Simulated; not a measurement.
# Ba3Tl2RuCl2O5: a short molecular-dynamics run

A trajectory of Ba3Tl2RuCl2O5, a defect cell with 13 atoms that was not relaxed first: 40 steps of 1 fs under a Nosé-Hoover thermostat at 100 K.

Program: an electronic-structure code. Level of theory: DFT PBE, plane waves, PAW, scalar-relativistic, no spin polarisation. These are calculated values, not measurements.

### 1 The structure to begin with

The cell holds 13 atoms (Ba3Cl2O5RuTl2): a = 4.463 Å, b = 4.542 Å, c = 13.201 Å, α = 79.91°, β = 79.15°, γ = 89.61°.

As a file:

```
Tl Ba Cl O Ru
1.0
     0.01540    4.46260   -0.04101
     4.54244    0.01540   -0.00433
     2.29155    2.35857  -12.78503
Tl Ba Cl O Ru
2 3 2 5 1
Direct
  0.58681 0.57164 0.82932
  0.41482 0.42710 0.16770
  0.01906 0.01129 0.99650
  0.15793 0.13452 0.66230
  0.83566 0.81786 0.33231
  0.70343 0.71197 0.57827
  0.29210 0.29746 0.41571
  0.49324 0.48675 0.00376
  0.58471 0.10767 0.81912
  0.08947 0.58277 0.80982
  0.40834 0.92203 0.18158
  0.91519 0.41306 0.19258
  0.74383 0.18612 0.52564
```

### 2 Molecular dynamics

input.yaml reads:

```yaml
crystal:
  lattice:
    - [0.015396, 4.4626, -0.041009]
    - [4.542444, 0.015396, -0.00433]
    - [2.291546, 2.358571, -12.785031]
  atoms:
    - { symbol: Tl, position: [0.586809, 0.571641, 0.829316] }
    - { symbol: Tl, position: [0.414822, 0.427099, 0.167702] }
    - { symbol: Ba, position: [0.01906, 0.011292, 0.996501] }
    - { symbol: Ba, position: [0.157926, 0.13452, 0.662299] }
    - { symbol: Ba, position: [0.835659, 0.817861, 0.33231] }
    - { symbol: Cl, position: [0.703427, 0.711967, 0.578271] }
    - { symbol: Cl, position: [0.292104, 0.297456, 0.415712] }
    - { symbol: O, position: [0.493242, 0.486746, 0.003761] }
    - { symbol: O, position: [0.584709, 0.107672, 0.819119] }
    - { symbol: O, position: [0.089468, 0.582768, 0.809824] }
    - { symbol: O, position: [0.408339, 0.922029, 0.181581] }
    - { symbol: O, position: [0.915185, 0.413055, 0.192576] }
    - { symbol: Ru, position: [0.743826, 0.186115, 0.525643] }
kpoints:
  mp_grid: { grid: [3, 3, 2] }
magnetization:
  spin_polarized: false
scf:
  occupations: { method: fermi_dirac, width: 0.1 }
  lower_state_search: standard
hamiltonian:
  pseudopotentials: { kind: paw }
  xc: pbe
basis:
  ecutwfc: 420
  ecutrho_ratio: 4
md:
  timestep: 1.0
  n_steps: 40
  ensemble: nvt_nose_hoover
  temperature: 100.0
  initial_velocities: maxwell_boltzmann
  seed: 818577
```

Started as:

```bash
$ dft run input.yaml --threads 2 --pin off --max-ram 2560MiB --backend cpu --events-out ev --progress --plain --runs-dir out
```

What it wrote (excerpt; [...] marks lines left out):

```text
Warning: md: disabling space-group detection — thermal motion breaks the input geometry's symmetry, so no spatial operation reduces the k-mesh or symmetrises the density; time reversal is kept, so that k and −k are solved as one point where they differ and the mesh holds both, and exact [...]
Warning: RAYON_NUM_THREADS=2 ignored (pool sized by the plan → 2); use --threads N
[...]
Pseudopotentials: kind: paw
Pseudopotential: Tl, paw, valence charge 13, recommended cutoff 420 eV (normal), Tl.paw
Pseudopotential: Ba, paw, valence charge 10, recommended cutoff 420 eV (normal), Ba.paw
Pseudopotential: Cl, paw, valence charge 7, recommended cutoff 420 eV (normal), Cl.paw
Pseudopotential: O, paw, valence charge 6, recommended cutoff 420 eV (normal), O.paw
Pseudopotential: Ru, paw, valence charge 16, recommended cutoff 420 eV (normal), Ru.paw
Functional definition: PBE
[...]
Crystal: 13 atoms, lattice volume = 258.682 Å³
Basis set: ecut = 420 eV, 5083 PW (Γ), exchange–correlation on 60×64×180 points (8 copies of the dense FFT grid, shifted against one another)
Bands: 71, of which v1, the nominal top of the filled ones, is band 58 counted from 1 (57 counted from 0)
Symmetry: 1 space group operations
k-points: 10 of 18 (time reversal used)
[...]
SCF iter   1: F=—  HF=-51614.660407 eV  |F-HF|=—  |Δ(HF+E_count)|=         —  Δρ=1.10e-2  dr2=2.99e-1  ethr=1.77e-3  ⟨swp⟩=8.7  Hψ=3131  notcnv=0  defer=18
[...]
md step     0: t =     0.00 fs  T =   100.0 K  F+E_penalty+E_count = -51614.61971573 eV  E_kin = 0.155112 eV  conserved = -51614.46460373 eV  (13 SCF iters)
[...]
md step     1: t =     1.00 fs  T =    97.5 K  F+E_penalty+E_count = -51614.61575523 eV  E_kin = 0.151161 eV  conserved = -51614.46459422 eV  (7 SCF iters)
[...]
SCF iter   1: F=—  HF=-51614.621205 eV  |F-HF|=—  |Δ(HF+E_count)|=         —  Δρ=4.55e-4  dr2=2.13e-4  ethr=2.76e-7  ⟨swp⟩=3.3  Hψ=3201  notcnv=0
```

### 3 The output, continued

The log, continued (excerpt; [...] marks lines left out):

```text
[...]
SCF iter   2: F=—  HF=-51614.621220 eV  |F-HF|=—  |Δ(HF+E_count)|=   1.53e-5  Δρ=3.16e-4  dr2=2.11e-4  ethr=1.83e-7  ⟨swp⟩=2.2  Hψ=1290  notcnv=0
[...]
md step     2: t =     2.00 fs  T =   101.0 K  F+E_penalty+E_count = -51614.62118881 eV  E_kin = 0.156590 eV  conserved = -51614.46459971 eV  (8 SCF iters)
[...]
md step    11: t =    11.00 fs  T =   348.9 K  F+E_penalty+E_count = -51615.00825101 eV  E_kin = 0.541166 eV  conserved = -51614.46513002 eV  (4 SCF iters)
[...]
md step    20: t =    20.00 fs  T =   628.7 K  F+E_penalty+E_count = -51615.48076937 eV  E_kin = 0.975155 eV  conserved = -51614.46548806 eV  (10 SCF iters)
[...]
md step    29: t =    29.00 fs  T =   631.2 K  F+E_penalty+E_count = -51615.61049940 eV  E_kin = 0.979094 eV  conserved = -51614.46533948 eV  (2 SCF iters)
[...]
md step    40: t =    40.00 fs  T =   504.6 K  F+E_penalty+E_count = -51615.60871327 eV  E_kin = 0.782718 eV  conserved = -51614.46515865 eV  (10 SCF iters)
SCF converged after 10 iterations
Free energy (F): -51615.608713 eV
[...]
E sigma→0 (E₀):  -51615.558876 eV
Entropy (-TS):   -0.099674 eV (-7.667 meV/atom)
Fermi energy:    9.770571 eV
[...]
--- Forces (eV/Å), atoms counted from 1 ---
  atom   1  Tl    -1.05241141     0.13633508     0.89843445
  atom   2  Tl    -0.18092606    -0.23324178    -0.81314032
  atom   3  Ba     0.14452884     0.26386578    -0.00014568
  atom   4  Ba     0.00978346    -0.04578224    -1.36778298
  atom   5  Ba     0.36899795    -0.01029046     1.02600187
  atom   6  Cl     2.89594159     0.07875181    -0.17544701
  atom   7  Cl    -0.05392085     0.41169786    -0.84017716
  atom   8  O     -0.20565691    -0.33633452    -0.33064160
[...]
--- MD trajectory: 40 steps, t = 0.0 → 40.0 fs ---
  final state: T = 504.6 K   F+E_penalty+E_count = -51615.60871327 eV   E_kin = 0.782718 eV
  conserved energy: peak-to-peak 8.938e-4 eV (6.876e-5 eV/atom) over 40.0 fs
```

Run time: 3.2 min. Hardware: 2 threads of Intel Xeon at 2.60GHz (Ice Lake), shared host; peak memory 0.77 GiB.

### 4 Frames and traces

One step in 2; energies are changes from step 0; msd is the mean square displacement from the start, the centre of mass held:

| time (fs) | T (K) | potential energy change (meV/atom) | conserved energy change (meV/atom) | msd O (Å²) | msd Cl (Å²) | msd Ru (Å²) | msd Ba (Å²) |
| --- | --- | --- | --- | --- | --- | --- | --- |
| 0.0 | 100 | 0.0 | 0.00 | 0.000 | 0.000 | 0.000 | 0.000 |
| 2.0 | 101 | -0.1 | 0.00 | 0.000 | 0.000 | 0.000 | 0.000 |
| 4.0 | 126 | -3.1 | 0.00 | 0.000 | 0.000 | 0.000 | 0.000 |
| 6.0 | 172 | -8.6 | -0.01 | 0.001 | 0.001 | 0.000 | 0.000 |
| 8.0 | 235 | -16.2 | -0.02 | 0.001 | 0.001 | 0.000 | 0.000 |
| 10.0 | 310 | -25.1 | -0.03 | 0.002 | 0.002 | 0.000 | 0.000 |
| 12.0 | 388 | -34.7 | -0.05 | 0.003 | 0.003 | 0.000 | 0.000 |
| 14.0 | 465 | -44.1 | -0.06 | 0.006 | 0.005 | 0.001 | 0.000 |
| 16.0 | 533 | -52.8 | -0.06 | 0.008 | 0.007 | 0.001 | 0.000 |
| 18.0 | 588 | -60.2 | -0.07 | 0.012 | 0.010 | 0.002 | 0.001 |
| 20.0 | 629 | -66.2 | -0.07 | 0.016 | 0.014 | 0.003 | 0.001 |
| 22.0 | 653 | -70.7 | -0.07 | 0.020 | 0.019 | 0.004 | 0.001 |
| 24.0 | 662 | -73.7 | -0.07 | 0.025 | 0.024 | 0.006 | 0.002 |
| 26.0 | 657 | -75.4 | -0.06 | 0.031 | 0.030 | 0.008 | 0.002 |
| 28.0 | 642 | -76.1 | -0.06 | 0.037 | 0.036 | 0.009 | 0.003 |
| 30.0 | 619 | -76.2 | -0.05 | 0.043 | 0.043 | 0.011 | 0.004 |
| 32.0 | 593 | -75.9 | -0.05 | 0.049 | 0.049 | 0.014 | 0.004 |
| 34.0 | 566 | -75.5 | -0.05 | 0.055 | 0.056 | 0.016 | 0.005 |
| 36.0 | 541 | -75.2 | -0.05 | 0.061 | 0.062 | 0.018 | 0.007 |
| 38.0 | 520 | -75.4 | -0.04 | 0.067 | 0.068 | 0.020 | 0.008 |
| 40.0 | 505 | -76.1 | -0.04 | 0.072 | 0.073 | 0.022 | 0.009 |

time (fs), T (K) and a bar:
```
      0.0        100 
      2.0        101 
      3.0        110 #
      5.0        146 ##
      7.0        202 #####
      9.0        271 #########
     10.0        310 ###########
     12.0        388 ###############
     14.0        465 ###################
     16.0        533 #######################
     17.0        562 #########################
     19.0        611 ###########################
     21.0        643 #############################
     23.0        659 ##############################
     24.0        662 ##############################
     26.0        657 ##############################
     28.0        642 #############################
     30.0        619 ############################
     31.0        607 ###########################
     33.0        580 ##########################
     35.0        553 ########################
     37.0        530 #######################
     38.0        520 ######################
     40.0        505 ######################
```

### 5 Snapshots as a file

Positions (Å) and forces (eV/Å):

```xyz
13
Lattice="0.015 4.463 -0.041 4.542 0.015 -0.004 2.292 2.359 -12.785" Properties=species:S:1:pos:R:3:forces:R:3 pbc="T T T" time_fs=5.0 T=146 dE=-0.0721
Tl    4.512    4.584  -10.631    0.857   -0.262   -0.598
Tl    2.329    2.257   -2.160    0.010    0.621   -0.339
Ba    2.332    2.437  -12.744    0.086    0.054   -0.097
Ba    2.133    2.273   -8.478    0.320    0.068   -2.672
Ba    4.488    4.523   -4.289    0.174   -0.027    2.314
Cl    4.565    4.509   -7.413   -3.352   -0.030   -0.203
Cl    2.302    2.268   -5.319   -0.268    0.044   -0.832
O     2.219    2.203   -0.063   -0.016   -0.094    1.102
O     2.359    4.534  -10.495   -1.226   -0.041    0.536
O     4.497    2.315  -10.346    0.196    0.341    0.697
O     4.609    2.280   -2.339   -0.238    0.067   -0.716
O     2.344    4.554   -2.517    0.028   -0.733   -0.703
Ru    2.064    4.558   -6.752    3.428   -0.009    1.511
13
Lattice="0.015 4.463 -0.041 4.542 0.015 -0.004 2.292 2.359 -12.785" Properties=species:S:1:pos:R:3:forces:R:3 pbc="T T T" time_fs=10.0 T=310 dE=-0.3268
Tl    4.519    4.585  -10.633    0.521   -0.239   -0.361
Tl    2.327    2.262   -2.157   -0.021    0.545   -0.209
Ba    2.330    2.439  -12.747    0.088    0.077   -0.058
Ba    2.136    2.276   -8.487    0.279    0.058   -2.586
Ba    4.487    4.521   -4.288    0.178   -0.043    2.249
Cl    4.537    4.504   -7.403   -2.709    0.001   -0.047
Cl    2.293    2.248   -5.315   -0.261    0.072   -0.859
O     2.211    2.187   -0.038   -0.031   -0.113    0.644
O     2.325    4.524  -10.485   -0.809   -0.025    0.493
O     4.492    2.318  -10.322    0.134    0.289    0.658
O     4.605    2.296   -2.346   -0.185    0.056   -0.630
O     2.357    4.552   -2.543   -0.004   -0.638   -0.594
Ru    2.074    4.553   -6.748    2.819   -0.040    1.300
13
Lattice="0.015 4.463 -0.041 4.542 0.015 -0.004 2.292 2.359 -12.785" Properties=species:S:1:pos:R:3:forces:R:3 pbc="T T T" time_fs=15.0 T=500 dE=-0.6315
Tl    4.527    4.585  -10.635    0.144   -0.174    0.023
Tl    2.324    2.267   -2.154   -0.074    0.390   -0.068
Ba    2.327    2.441  -12.750    0.088    0.103    0.004
Ba    2.138    2.280   -8.500    0.215    0.052   -2.466
Ba    4.487    4.519   -4.283    0.193   -0.060    2.107
Cl    4.492    4.498   -7.393   -1.731    0.038    0.158
Cl    2.283    2.229   -5.317   -0.247    0.108   -0.876
O     2.203    2.170   -0.005   -0.059   -0.137   -0.021
O     2.278    4.513  -10.468   -0.305   -0.003    0.426
O     4.489    2.324  -10.288    0.047    0.185    0.584
O     4.597    2.313   -2.362   -0.103    0.027   -0.504
O     2.370    4.541   -2.577   -0.055   -0.439   -0.422
Ru    2.091    4.549   -6.742    1.886   -0.089    1.055
13
Lattice="0.015 4.463 -0.041 4.542 0.015 -0.004 2.292 2.359 -12.785" Properties=species:S:1:pos:R:3:forces:R:3 pbc="T T T" time_fs=20.0 T=629 dE=-0.8611
Tl    4.535    4.585  -10.638   -0.229   -0.079    0.487
Tl    2.322    2.273   -2.152   -0.132    0.202   -0.006
Ba    2.325    2.443  -12.753    0.089    0.133    0.069
Ba    2.142    2.284   -8.517    0.145    0.047   -2.322
Ba    4.486    4.516   -4.274    0.219   -0.072    1.912
Cl    4.435    4.493   -7.382   -0.660    0.068    0.297
Cl    2.271    2.211   -5.325   -0.220    0.151   -0.886
O     2.194    2.151    0.028   -0.103   -0.169   -0.700
O     2.228    4.503  -10.445    0.220    0.020    0.345
O     4.487    2.333  -10.246   -0.050    0.055    0.475
O     4.588    2.330   -2.386   -0.010   -0.018   -0.354
O     2.381    4.524   -2.618   -0.125   -0.194   -0.215
Ru    2.112    4.544   -6.733    0.856   -0.144    0.898
13
Lattice="0.015 4.463 -0.041 4.542 0.015 -0.004 2.292 2.359 -12.785" Properties=species:S:1:pos:R:3:forces:R:3 pbc="T T T" time_fs=25.0 T=661 dE=-0.9706
Tl    4.542    4.585  -10.640   -0.586    0.023    0.893
Tl    2.320    2.279   -2.149   -0.179    0.025   -0.053
Ba    2.323    2.445  -12.755    0.095    0.165    0.111
Ba    2.145    2.288   -8.538    0.081    0.038   -2.158
Ba    4.486    4.514   -4.263    0.256   -0.075    1.696
Cl    4.375    4.489   -7.369    0.393    0.085    0.311
Cl    2.258    2.194   -5.339   -0.182    0.201   -0.895
O     2.183    2.129    0.049   -0.152   -0.209   -1.180
O     2.182    4.493  -10.417    0.716    0.042    0.260
O     4.485    2.343  -10.197   -0.141   -0.072    0.334
O     4.579    2.347   -2.415    0.076   -0.072   -0.200
O     2.391    4.504   -2.661   -0.206    0.045   -0.003
Ru    2.134    4.539   -6.722   -0.170   -0.196    0.887
13
Lattice="0.015 4.463 -0.041 4.542 0.015 -0.004 2.292 2.359 -12.785" Properties=species:S:1:pos:R:3:forces:R:3 pbc="T T T" time_fs=30.0 T=619 dE=-0.9903
Tl    4.549    4.585  -10.640   -0.887    0.105    1.094
Tl    2.318    2.284   -2.147   -0.207   -0.115   -0.210
Ba    2.321    2.447  -12.758    0.106    0.199    0.114
Ba    2.149    2.292   -8.562    0.036    0.021   -1.961
Ba    4.487    4.511   -4.248    0.297   -0.065    1.477
Cl    4.320    4.485   -7.355    1.403    0.089    0.194
Cl    2.244    2.179   -5.358   -0.137    0.259   -0.898
O     2.170    2.105    0.053   -0.189   -0.253   -1.278
O     2.148    4.485  -10.386    1.103    0.063    0.159
O     4.480    2.351  -10.146   -0.209   -0.171    0.157
O     4.572    2.362   -2.445    0.139   -0.129   -0.051
O     2.397    4.485   -2.702   -0.289    0.243    0.194
Ru    2.156    4.534   -6.710   -1.166   -0.245    1.010
13
Lattice="0.015 4.463 -0.041 4.542 0.015 -0.004 2.292 2.359 -12.785" Properties=species:S:1:pos:R:3:forces:R:3 pbc="T T T" time_fs=35.0 T=553 dE=-0.9792
Tl    4.554    4.585  -10.640   -1.059    0.144    1.062
Tl    2.315    2.290   -2.145   -0.208   -0.203   -0.472
Ba    2.319    2.450  -12.760    0.124    0.232    0.073
Ba    2.152    2.296   -8.588    0.014   -0.008   -1.702
Ba    4.488    4.508   -4.232    0.338   -0.043    1.255
Cl    4.277    4.483   -7.340    2.295    0.085    0.000
Cl    2.230    2.166   -5.383   -0.093    0.329   -0.884
O     2.156    2.079    0.039   -0.206   -0.296   -0.949
O     2.132    4.477  -10.355    1.282    0.087    0.014
O     4.472    2.357  -10.095   -0.240   -0.230   -0.061
O     4.567    2.374   -2.475    0.170   -0.184    0.095
O     2.398    4.471   -2.739   -0.362    0.382    0.372
Ru    2.174    4.529   -6.695   -2.056   -0.295    1.196
13
Lattice="0.015 4.463 -0.041 4.542 0.015 -0.004 2.292 2.359 -12.785" Properties=species:S:1:pos:R:3:forces:R:3 pbc="T T T" time_fs=40.0 T=505 dE=-0.9890
Tl    4.558    4.585  -10.638   -1.052    0.136    0.898
Tl    2.312    2.294   -2.144   -0.181   -0.233   -0.813
Ba    2.318    2.453  -12.762    0.145    0.264    0.000
Ba    2.155    2.299   -8.615    0.010   -0.046   -1.368
Ba    4.489    4.506   -4.215    0.369   -0.010    1.026
Cl    4.251    4.480   -7.326    2.896    0.079   -0.175
Cl    2.216    2.156   -5.412   -0.054    0.412   -0.840
O     2.139    2.050    0.012   -0.206   -0.336   -0.331
O     2.135    4.472  -10.325    1.203    0.114   -0.185
O     4.462    2.358  -10.047   -0.219   -0.248   -0.310
O     4.565    2.383   -2.502    0.165   -0.230    0.238
O     2.395    4.463   -2.768   -0.411    0.456    0.531
Ru    2.186    4.523   -6.679   -2.664   -0.357    1.329
```

### 6 What came out

```
                              quantity                                     value
                                length                          40 steps of 1 fs
      temperature, first and last step                             100 and 505 K
              temperature, second half             mean 601 K, from 505 to 662 K
         potential energy, second half               -74 meV/atom from the start
largest change of the conserved energy                             0.07 meV/atom
 mean square displacement, second half  O 0.043, Cl 0.043, Ru 0.012, Ba 0.004 Å²
```

**Reading.** Against a set 100 K the second half averages 601 K, going from 629 to 505 K over that half; the potential energy of that half lies 74 meV/atom under the start, so the atoms have moved to lower-lying arrangements, and the energy set free heats the cell. The conserved energy strays from its start by at most 0.07 meV/atom, 0.1 % of the mean kinetic energy, which is good for a step of 1 fs. No atom gets farther than 0.34 Å from its start, with the drift of the whole removed, against a typical distance of 2.2 Å between sites at the start. Settings off the usual here: scf.lower_state_search, basis.ecutrho_ratio. Averages from a run of 40 fs with 13 atoms are rough. The k-mesh is coarse.
